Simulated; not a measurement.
# ZrS2: the cost of one run

Program: an electronic-structure code. Level of theory: DFT PBE+D3(BJ), scalar-relativistic, plane waves, PAW. These are calculated values, not measurements.

23 further runs of the same task are left out: 1 that didn't finish, 22 set aside as unsound or not needed.

## (1) The structure to begin with

The structure is monoclinic, space group C2/m (No. 12). Conventional cell: a = 6.321 Å, b = 3.649 Å, c = 23.335 Å, α = 90.00°, β = 90.00°, γ = 90.00°. Zr (site symmetry m) is surrounded by 6 S at 2.56 Å. S (site symmetry m) is surrounded by 3 Zr at 2.56 Å.

Coordinates:

```xyz
6
Lattice="3.6492 0.0000 0.0000 -1.8246 3.1603 0.0000 0.0000 0.0000 23.3346" Properties=species:S:1:pos:R:3 pbc="T T T"
Zr    0.0000    0.0000    5.9587
S     0.0000    2.1069    7.4173
S     1.8246    1.0534    4.5000
Zr    3.0410   -1.7557   11.8160
S     3.0410    0.3511   13.2746
S     4.8657   -0.7023   10.3573
```

This is the geometry of the first run shown, built on a cell relaxed beforehand with the same method.

## (2) The scan

Atoms count from 1 in the order of the input.

The upper layer of a bilayer is slid along a line and lifted, both layers rigid.

- slide of the upper layer along the long diagonal of the hexagonal surface cell, from S6 above S2: 9 values from 0.00 to 5.62 Å, periodic
- distance between the facing planes of atoms: 6 values from 2.94 to 4.74 Å

Nothing else is relaxed. Energies count from the two layers apart. Points are written as (first, second).

## (3) Grid point (5.62 Å, 2.94 Å)

The cell repeats along c, and a dipole correction in the vacuum removes the field between the copies.

The input, input.yaml:

```yaml
crystal:
  lattice:
    - [3.6492446576, 0.0, 0.0]
    - [-1.8246223288, 3.1603385781, 0.0]
    - [0.0, 0.0, 23.334614164]
  atoms:
    - { symbol: Zr, position: [0.0, 0.0, 0.2553568488] }
    - { symbol: S, position: [0.3333333333, 0.6666666667, 0.3178671406] }
    - { symbol: S, position: [0.6666666667, 0.3333333333, 0.192846557] }
    - { symbol: Zr, position: [0.5555555556, -0.5555555556, 0.5063705163] }
    - { symbol: S, position: [0.8888888889, 0.1111111111, 0.5688808082] }
    - { symbol: S, position: [1.2222222222, -0.2222222222, 0.4438602245] }
basis:
  ecutwfc: 420
kpoints:
  mp_grid: { grid: [9, 9, 1] }
hamiltonian:
  xc: pbe
  pseudopotentials: { kind: paw, paw: { folder: soft_1 } }
  dispersion: d3bj
scf:
  occupations: { method: gaussian, width: 0.05 }
output:
  forces: true
  eigenvalues: true
efield:
  axis: 3
  dipole_correction: true
  ramp_width: 0.04
```

Started as:

```bash
dft run input.yaml --threads 1 --pin off --max-ram 3072MiB --backend cpu --events-out ev --progress --plain --runs-dir out
```

**Question.** How long does this run take on 1 thread of AMD EPYC 9R45 (Zen 5), shared host, and how much memory does it need?

About 7.8 s, with a peak of 0.54 GiB.
